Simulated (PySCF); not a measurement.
# BH2I (SMILES [H]B([H])I): levels of theory compared

Wanted: a comparison of 6 runs (B2PLYP/STO-6G, PBE0/STO-6G, UPBE0/STO-6G, MP2/STO-6G, UMP2/STO-6G, FCI/STO-6G) of BH2I. Input form: a Python script.

The results are computed with PySCF 2.14.0.

5 further runs of the same task are left out: 5 set aside as unsound or not needed.

### 1 The molecule

BH2I: 4 atoms, total charge 0, spin state singlet. As SMILES, `[H]B([H])I`. The B1–H3 distance was set to 1.749 Å, away from the relaxed value. At this shape a bond of the SMILES string is far longer than usual.

Bond lengths: B1–I4 2.077 Å, B1–H2 1.166 Å. Angles: H2–B1–I4 119.3°. A long bond or contact: B1–H3 1.749 Å.

### 2 The energy at B2PLYP/STO-6G (run 1)

Input file start.xyz:

```xyz
4

B      0.408805    -0.306315     0.009975
H      1.574155    -0.342135     0.041305
H     -0.456840     1.213900     0.007680
I     -0.660505    -2.085595    -0.056675
```

Input file input.py:

```python
from pyscf import gto, dft, mp

mol = gto.M(
    atom='start.xyz',
    charge=0,
    verbose=4,
    max_memory=1860,
    basis='sto-6g',
)

calc0 = dft.RKS(mol)
calc0.xc = '0.53*HF + 0.47*B88, 0.73*LYP'
calc0.grids.level = 5
calc0.conv_tol = 1e-10
calc0.kernel()
if not calc0.converged:
    calc0 = calc0.newton().run(calc0.mo_coeff, calc0.mo_occ)

pt = mp.MP2(calc0, frozen=19).run()
e_final = calc0.e_tot + 0.27 * pt.e_corr
print('PT2 part  %.8f' % (0.27 * pt.e_corr))
print(f'total energy: {e_final:.8f} hartree')
```

Command:

```bash
$ OMP_NUM_THREADS=1 python input.py
```

The program printed:

```text
PySCF version 2.14.0

[... 72 lines left out ...]
converged SCF energy = -6913.19383828473
[... 1 line left out ...]
******** <class 'pyscf.mp.mp2.RMP2'> ********
nocc = 11, nmo = 15
frozen orbitals 19
E(RMP2) = -6913.28059652547  E_corr = -0.0867582407344581
E(SCS-RMP2) = -6913.28914621019  E_corr = -0.0953079254521618
E_corr(same-spin) = -0.0101561116490629
E_corr(oppo-spin) = -0.0766021290853952
PT2 part  -0.02342472
total energy: -6913.21726301 hartree
```

Run time: 5.4 s. Hardware: 1 thread of Arm Neoverse V2, shared host; peak memory 0.26 GiB.

### 3 The energy at PBE0/STO-6G (run 2)

Input file input.py:

```python
from pyscf import gto, dft

system = gto.Mole()
system.atom = '''
B      0.408805    -0.306315     0.009975
H      1.574155    -0.342135     0.041305
H     -0.456840     1.213900     0.007680
I     -0.660505    -2.085595    -0.056675
'''
system.verbose = 3
system.basis = 'sto-6g'
system.charge = 0
system.max_memory = 1860
system.build()

calc0 = dft.RKS(system)
calc0.xc = 'pbe0'
calc0.grids.level = 5
calc0.conv_tol = 1e-10
calc0.kernel()
if not calc0.converged:
    calc0 = calc0.newton().run(calc0.mo_coeff, calc0.mo_occ)

e_tot = calc0.e_tot
print(f'total energy: {e_tot:.8f} hartree')
```

Command:

```bash
$ OMP_NUM_THREADS=1 python input.py
```

The program printed:

```text
converged SCF energy = -6913.49276719832
total energy: -6913.49276720 hartree
```

Run time: 5.4 s. Hardware: 1 thread of Arm Neoverse V2, shared host; peak memory 0.26 GiB.

### 4 The energy at UPBE0/STO-6G (run 3)

Input file run.py:

```python
from pyscf import gto, dft

mol = gto.M(
    atom='''
B      0.408805    -0.306315     0.009975
H      1.574155    -0.342135     0.041305
H     -0.456840     1.213900     0.007680
I     -0.660505    -2.085595    -0.056675
''',
    spin=0,
    verbose=3,
    basis='sto-6g',
    max_memory=1860,
)

myscf = dft.UKS(mol)
myscf.xc = 'pbe0'
myscf.grids.level = 5
myscf.conv_tol = 1e-10
myscf.kernel()
if not myscf.converged:
    myscf = myscf.newton().run(myscf.mo_coeff, myscf.mo_occ)
for _ in range(3):
    mo, _, stable, _ = myscf.stability(return_status=True)
    if stable:
        break
    myscf.kernel(myscf.make_rdm1(mo, myscf.mo_occ))

energy = myscf.e_tot
print(f'total energy: {energy:.8f} hartree')
```

Command:

```bash
$ OMP_NUM_THREADS=1 python run.py
```

The program printed:

```text
converged SCF energy = -6913.49276719831  <S^2> = 1.2434498e-13  2S+1 = 1
<class 'pyscf.dft.uks.UKS'> wavefunction is stable in the internal stability analysis
total energy: -6913.49276720 hartree
```

Wall time 15 s (1 thread of Arm Neoverse V2, shared host); peak memory 0.37 GiB.

Runs 4 to 5 aren't shown in full; the table further down has their settings and results.

### 5 The energy at FCI/STO-6G (run 6)

Input file calc.py:

```python
from pyscf import gto, scf, mcscf
from pyscf import fci

mol = gto.M(
    atom='''
B        0.408805      -0.306315       0.009975
H        1.574155      -0.342135       0.041305
H       -0.456840       1.213900       0.007680
I       -0.660505      -2.085595      -0.056675
''',
    max_memory=1860,
    verbose=4,
    charge=0,
    basis='sto-6g',
)

mf = scf.RHF(mol)
mf.conv_tol = 1e-10
mf.kernel()
if not mf.converged:
    mf = mf.newton().run(mf.mo_coeff, mf.mo_occ)

cas = mcscf.CASCI(mf, mf.mo_coeff.shape[-1] - 19, (mol.nelec[0] - 19, mol.nelec[1] - 19))  # full CI above the frozen core
cas.fcisolver = fci.direct_spin0.FCI(mol)  # even spin states alone
cas.kernel()
print('<S^2> = %.4f' % cas.fcisolver.spin_square(cas.ci, cas.ncas, cas.nelecas)[0])
energy = cas.e_tot
print('E(%s) = %.9f' % ('FCI', energy))
```

Command:

```bash
$ OMP_NUM_THREADS=1 python calc.py
```

The program printed:

```text
PySCF version 2.14.0

[... 56 lines left out ...]
converged SCF energy = -6911.30429547887
[... 1 line left out ...]
******** <class 'pyscf.mcscf.casci.CASCI'> ********
CAS (11e+11e, 15o), ncore = 19, nvir = 0
natorb = False
canonicalization = True
sorting_mo_energy = False
******** <class 'pyscf.fci.direct_spin0.FCISolver'> ********
max. cycles = 100
conv_tol = 1e-10
davidson only = False
linear dependence = 1e-14
level shift = 0.001
max iter space = 12
nroots = 1
pspace_size = 400
spin = None
Density matrix diagonal elements [1.99996597 1.99999358 1.99999501 1.99999967 1.99999944 1.98611856
 1.98171068 1.95320469 1.9442616  1.97517221 1.97329637 0.03125474
 0.09943336 0.036196   0.0193981 ]
CASCI converged
CASCI E = -6911.39665189549  E(CI) = -136.008403291941  S^2 = 0.0000000
<S^2> = 0.0000
E(FCI) = -6911.396651895
```

It took 51 s on 1 thread of Arm Neoverse V2, shared host; peak memory 0.53 GiB.

### 6 The series

```tsv
run	level	frozen core orbitals	follow instability	energy (Eh)	dipole moment (D) of the reference	HOMO energy (eV)	LUMO energy (eV)	wall time
1	B2PLYP/STO-6G	19	–	-6913.217263	0.64	-6.27	2.44	5.4 s
2	PBE0/STO-6G	–	–	-6913.492767	0.48	-5.44	0.61	5.4 s
3	UPBE0/STO-6G	–	yes	-6913.492767	0.48	-5.44	0.61	15 s
4	MP2/STO-6G	19	–	-6911.367052	1.00	-7.75	5.55	2.1 s
5	UMP2/STO-6G	19	yes	-6911.362415	1.02	-7.57	5.33	2.4 s
6	FCI/STO-6G	19	–	-6911.396652	1.00	-7.75	5.55	51 s
```

### 7 Results

| quantity | value |
| --- | --- |
| run 6: total energy | -6911.39665 Eh |
| run 6: dipole moment (Hartree–Fock density) | 1.00 D |
| run 6: HOMO energy (Hartree–Fock orbitals) | -7.75 eV |
| run 6: LUMO energy (Hartree–Fock orbitals) | 5.55 eV |
| run 6: HOMO–LUMO gap (Hartree–Fock orbitals) | 13.29 eV |
| run 6: correlation energy (19 core orbitals frozen) | -92.4 mEh |

In words: Against full CI in this basis: MP2 +29.6 mEh; UMP2 +34.2 mEh. Over runs 1, 2, 3 the dipole moment (its size) runs from 0.48 D (PBE0/STO-6G) to 0.64 D (B2PLYP/STO-6G). A double hybrid's value is that of its SCF part. Over runs 1, 2, 3 the HOMO–LUMO gap runs from 6.05 eV (PBE0/STO-6G) to 8.71 eV (B2PLYP/STO-6G). Totals of different functionals can't be ranked against each other. In runs 1, 2, 3, 4, 5, 6 the basis is minimal, so the values are rough. In runs 1, 2, 3, 4, 5, 6 relativity is left out where basis or elements ask for it. All runs together took 81 s, the longest 51 s.
